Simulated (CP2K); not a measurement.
**BAsH6 (SMILES [BH3-][AsH3+]): a chain of runs**

Wanted: a geometry optimisation (GFN2-xTB), then vibrational wavenumbers of BAsH6. 

The calculation is run with CP2K 2026.2.

6 further runs of the same task are left out: 6 set aside as unsound or not needed.

### 1 The molecule

BAsH6: 8 atoms, total charge 0, spin state singlet. SMILES: `[BH3-][AsH3+]`. All atoms were displaced at random from a relaxed shape. The run starts from this shape.

Bond lengths: B1–As2 2.027 Å, B1–H3 1.209 Å, B1–H4 1.212 Å, B1–H5 1.128 Å, As2–H6 1.518 Å, As2–H7 1.520 Å, As2–H8 1.497 Å. Some angles: B1–As2–H6 123.1°, B1–As2–H7 125.4°, B1–As2–H8 122.9°, As2–B1–H3 105.6°, As2–B1–H4 102.1°, As2–B1–H5 108.2°, H6–As2–H7 91.7°, H6–As2–H8 90.0°, H7–As2–H8 94.1°, H3–B1–H4 111.5°.

### 2 A geometry optimisation at GFN2-xTB (run 1)

Input file job.inp:

```
&force_eval
   method QUICKSTEP
   &dft
      &qs
         method XTB
         eps_default 1.0E-10
         &xtb
            gfn_type TBLITE
            &tblite
               method GFN2
            &end tblite
            check_atomic_charges F
         &end xtb
      &end qs
      &poisson
         periodic NONE
         poisson_solver ANALYTIC
      &end poisson
      &scf
         scf_guess ATOMIC
         eps_scf 1.0E-07
         max_scf 150
         added_mos 2
         &diagonalization
            algorithm STANDARD
         &end diagonalization
         &mixing
            method DIRECT_P_MIXING
            alpha 0.4
         &end mixing
      &end scf
      ! extra output
      &print
         &moments
            periodic F
            reference COM
            max_moment 1
         &end moments
         &mulliken OFF
         &end mulliken
         &hirshfeld OFF
         &end hirshfeld
      &end print
   &end dft
   &subsys
      ! vacuum box
      &cell
         abc 13.7 12.8 13.8
         periodic NONE
      &end cell
      &coord
         B     -0.673617     0.220585    -0.981306
         As     0.429292    -0.143266     0.679535
         H     -1.788868    -0.168834    -0.723672
         H     -0.135848    -0.487355    -1.804514
         H     -0.577654     1.315496    -1.235265
         H      0.170008     0.535370     2.012354
         H      0.594002    -1.498083     1.349044
         H      1.881264     0.205578     0.783338
      &end coord
      &topology
         &center_coordinates
         &end center_coordinates
      &end topology
   &end subsys
&end force_eval

&motion
   &geo_opt
      optimizer LBFGS
      max_iter 100
      max_force 1.0E-04
      rms_force 6.7E-05
   &end geo_opt
   ! extra output
   &print
      &trajectory
         &each
            geo_opt 1
         &end each
      &end trajectory
      &forces ON
         &each
            geo_opt 1
         &end each
      &end forces
      &restart OFF
      &end restart
      &restart_history OFF
      &end restart_history
   &end print
&end motion

&global
   project_name job
   run_type GEO_OPT
   print_level LOW
&end global
```

Run with:

```sh
OMP_NUM_THREADS=1 cp2k.psmp job.inp > job.out
```

The log of the run:

```text
CP2K| version string:                                       CP2K version 2026.2
[...]
 GLOBAL| Method name                                                        CP2K
[...]
 GLOBAL| Run type                                                        GEO_OPT
[...]
                             - Atoms:                                          8
[...]
                             - Spherical basis functions:                     19
[...]
 Number of electrons:                                                         14
[...]
  *** SCF run converged in    14 steps ***
[...]
 ENERGY| Total FORCE_EVAL ( QS ) energy [hartree]             -6.636208269895297
[...]
 OPT| Step number                                                              1
[...]
 OPT| Total energy [hartree]                                       -6.6387440327
[...]
 OPT| Step number                                                             12
[...]
 OPT| Total energy [hartree]                                       -6.6395052707
[...]
 OPT| Step number                                                             13
[...]
 OPT| Total energy [hartree]                                       -6.6395058422
[...]
 ***                    GEOMETRY OPTIMIZATION COMPLETED                      ***
[...]
  *** SCF run converged in     1 steps ***
[...]
  Fermi energy:                                                -0.19273634014626
[...]
 TB_DIPOLE| Moment [Debye]          0.73557182      -0.20583903       1.13907522
 TB_DIPOLE| Derivative [a.u.]       0.00000000       0.00000000       0.00000000
 ENERGY| Total FORCE_EVAL ( QS ) energy [hartree]             -6.639505842163994
[...]
```

Wall time 1.2 s (1 thread of Intel Xeon 6975P-C (Granite Rapids), shared host); peak memory 0.19 GiB.

Steps, from the record of the run:

| step | energy from the first frame kept (eV) | largest force (eV/Å) |
| --- | --- | --- |
| 1 | 0.0000 | 0.6608 |
| 2 | -0.0102 | 0.2267 |
| 3 | -0.0147 | 0.1440 |
| 4 | -0.0178 | 0.1618 |
| 5 | -0.0202 | 0.0794 |
| 6 | -0.0204 | 0.0484 |
| 7 | -0.0205 | 0.0251 |
| 8 | -0.0205 | 0.0211 |
| 9 | -0.0206 | 0.0142 |
| 10 | -0.0207 | 0.0242 |
| 11 | -0.0207 | 0.0163 |
| 12 | -0.0207 | 0.0085 |
| 13 | -0.0207 | 0.0066 |
| 14 | -0.0207 | 0.0066 |

After the run. Bond lengths: B1–As2 2.060 Å, B1–H3 1.190 Å, B1–H4 1.191 Å, B1–H5 1.190 Å, As2–H6 1.486 Å, As2–H7 1.486 Å, As2–H8 1.485 Å. Some angles: B1–As2–H6 123.3°, B1–As2–H7 122.5°, B1–As2–H8 121.8°, As2–B1–H3 104.2°, As2–B1–H4 103.5°, As2–B1–H5 103.9°, H6–As2–H7 93.8°, H6–As2–H8 93.8°, H7–As2–H8 93.8°, H3–B1–H4 114.5°.

### 3 Vibrational wavenumbers at GFN2-xTB (run 2)

Input file run.inp:

```
&GLOBAL
  PROJECT_NAME run
  RUN_TYPE VIBRATIONAL_ANALYSIS
  PRINT_LEVEL LOW
&END GLOBAL

&FORCE_EVAL
  METHOD QUICKSTEP
  &DFT
    &QS
      METHOD XTB
      EPS_DEFAULT 1.0E-10
      &XTB
        GFN_TYPE TBLITE
        &TBLITE
          METHOD GFN2
        &END TBLITE
        CHECK_ATOMIC_CHARGES F
      &END XTB
    &END QS
    # isolated system
    &POISSON
      PERIODIC NONE
      POISSON_SOLVER ANALYTIC
    &END POISSON
    &SCF
      SCF_GUESS ATOMIC
      EPS_SCF 1.0E-08
      MAX_SCF 150
      ADDED_MOS 2
      &DIAGONALIZATION
        ALGORITHM STANDARD
      &END DIAGONALIZATION
      &MIXING
        METHOD DIRECT_P_MIXING
        ALPHA 0.4
      &END MIXING
    &END SCF
    # extra output
    &PRINT
      &MOMENTS
        PERIODIC F
        REFERENCE COM
        MAX_MOMENT 1
      &END MOMENTS
      &MULLIKEN OFF
      &END MULLIKEN
      &HIRSHFELD OFF
      &END HIRSHFELD
    &END PRINT
  &END DFT
  &SUBSYS
    # vacuum box
    &CELL
      ABC 13.7 12.8 13.8
      PERIODIC NONE
    &END CELL
    &COORD
      B      6.129079     6.673557     5.794703
      As     7.236778     6.363814     7.503433
      H      5.031596     6.321881     6.090807
      H      6.666721     5.983917     4.986803
      H      6.235329     7.841940     5.593985
      H      6.942136     7.029654     8.799119
      H      7.399192     5.020586     8.117703
      H      8.688164     6.674490     7.561602
    &END COORD
    &TOPOLOGY
      &CENTER_COORDINATES
      &END CENTER_COORDINATES
    &END TOPOLOGY
  &END SUBSYS
&END FORCE_EVAL

# normal modes by finite differences
&VIBRATIONAL_ANALYSIS
  DX 0.005
  INTENSITIES T
  NPROC_REP 1
  # extra output
  &PRINT
    &PROGRAM_RUN_INFO ON
    &END PROGRAM_RUN_INFO
  &END PRINT
&END VIBRATIONAL_ANALYSIS
```

Run with:

```sh
OMP_NUM_THREADS=1 cp2k.psmp -i run.inp -o run.out
```

The log of the run:

```text
CP2K| version string:                                       CP2K version 2026.2
[...]
 GLOBAL| Method name                                                        CP2K
[...]
 GLOBAL| Run type                                           VIBRATIONAL_ANALYSIS
[...]
                             - Atoms:                                          8
[...]
                             - Spherical basis functions:                     19
[...]
  Dipole moment [Debye]
    X=   -0.00445955 Y=   -0.00045910 Z=   -0.00465901     Total=     0.00646566
 VIB|
[...]
 VIB|Frequency (cm^-1)  2.1758233435E+02    2.2429895467E+02    2.2688190671E+02
 VIB|IR int (KM/Mole)   6.4102778813E-04    7.4253257052E-01    7.2879143985E-01
[...]
 VIB|Frequency (cm^-1)  2.0141965172E+03    2.0172390960E+03    2.0224237930E+03
 VIB|IR int (KM/Mole)   8.6467701403E+01    7.7544980743E+01    3.2853170618E+01
[...]
 VIB|Frequency (cm^-1)  2.4364112672E+03    2.4396709129E+03    2.4433758932E+03
 VIB|IR int (KM/Mole)   8.5713967331E+01    1.4761454526E+02    1.5978339466E+02
[...]
```

Wall time 1.7 s (1 thread of Intel Xeon 6975P-C (Granite Rapids), shared host); peak memory 0.19 GiB.

### 4 Results

| quantity | value |
| --- | --- |
| run 1, GFN2-xTB: total energy at the end | -6.63951 Eh |
| run 1, GFN2-xTB: dipole moment (from atomic charges alone) | 1.37 D |
| run 2, GFN2-xTB: lowest harmonic wavenumber | 218 cm⁻¹ |
| run 2, GFN2-xTB: highest harmonic wavenumber | 2443 cm⁻¹ |
| run 2, GFN2-xTB: zero-point energy | 133.2 kJ/mol |

In words: The dipole (run 1, GFN2-xTB) comes from point charges on the atoms alone, without atomic dipoles, so it is partial. The optimisation (run 1, GFN2-xTB) took 13 steps and changed the energy by -0.090 eV. All 18 modes (run 2, GFN2-xTB) are real, so the shape is a minimum at this level.
